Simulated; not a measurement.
# WF4: the cost of one run

Computed with an electronic-structure code (DFT PBE, scalar-relativistic, plane waves, PAW, unless a step's input says otherwise).

1 further run of the same task is left out (set aside as unsound or not needed).

**1. Starting point**

It takes space group P4/mmm (No. 123, tetragonal). The conventional cell has a = 3.907 Å, b = 3.907 Å, c = 5.525 Å, α = 90.00°, β = 90.00°, γ = 90.00°. W (site symmetry 4/mmm) has 8 F at 2.39 Å as nearest neighbours. F (site symmetry 2mm) has 2 W at 2.39 Å as nearest neighbours.

Structure file:

```cif
data_structure
_symmetry_space_group_name_H-M 'P 1'
_symmetry_Int_Tables_number 1
_cell_length_a 3.9068
_cell_length_b 3.9068
_cell_length_c 5.5250
_cell_angle_alpha 90.000
_cell_angle_beta 90.000
_cell_angle_gamma 90.000
_cell_volume 84.33
loop_
_atom_site_label
_atom_site_type_symbol
_atom_site_fract_x
_atom_site_fract_y
_atom_site_fract_z
_atom_site_occupancy
W1 W 0.00000 0.00000 0.00000 1
F1 F 0.50000 0.00000 0.25000 1
F2 F 0.00000 0.50000 0.75000 1
F3 F 0.50000 0.00000 0.75000 1
F4 F 0.00000 0.50000 0.25000 1
```

Recipe of the guess: ordered vacancies on the cation sites of fluorite (P4/mmm, No. 123). Lengths come from tabulated atomic sizes and are only a guess.

**2. The guess as it stands, on a coarse mesh**

Contents of input.yaml:

```yaml
crystal:
  lattice:
    - [3.90678196, 0.0, 0.0]
    - [0.0, 3.90678196, 0.0]
    - [0.0, 0.0, 5.52502403]
  atoms:
    - { symbol: W, position: [0.0, 0.0, 0.0] }
    - { symbol: F, position: [0.5, 0.0, 0.25] }
    - { symbol: F, position: [0.0, 0.5, 0.75] }
    - { symbol: F, position: [0.5, 0.0, 0.75] }
    - { symbol: F, position: [0.0, 0.5, 0.25] }
basis:
  ecutwfc: 420
kpoints:
  mp_grid: { grid: [4, 4, 4] }
hamiltonian:
  xc: pbe
scf:
  occupations: { method: gaussian, width: 0.1 }
  lower_state_search: "off"
output:
  forces: true
  stress: true
  eigenvalues: true
```

Run with:

```sh
dft run input.yaml --threads 1 --pin off --max-ram 2048MiB --backend cpu --events-out ev --progress --plain --runs-dir out
```

Q: Estimate wall time and peak memory on 1 thread of Arm Neoverse N1, shared host.

About 5 s, with a peak of 0.44 GiB.
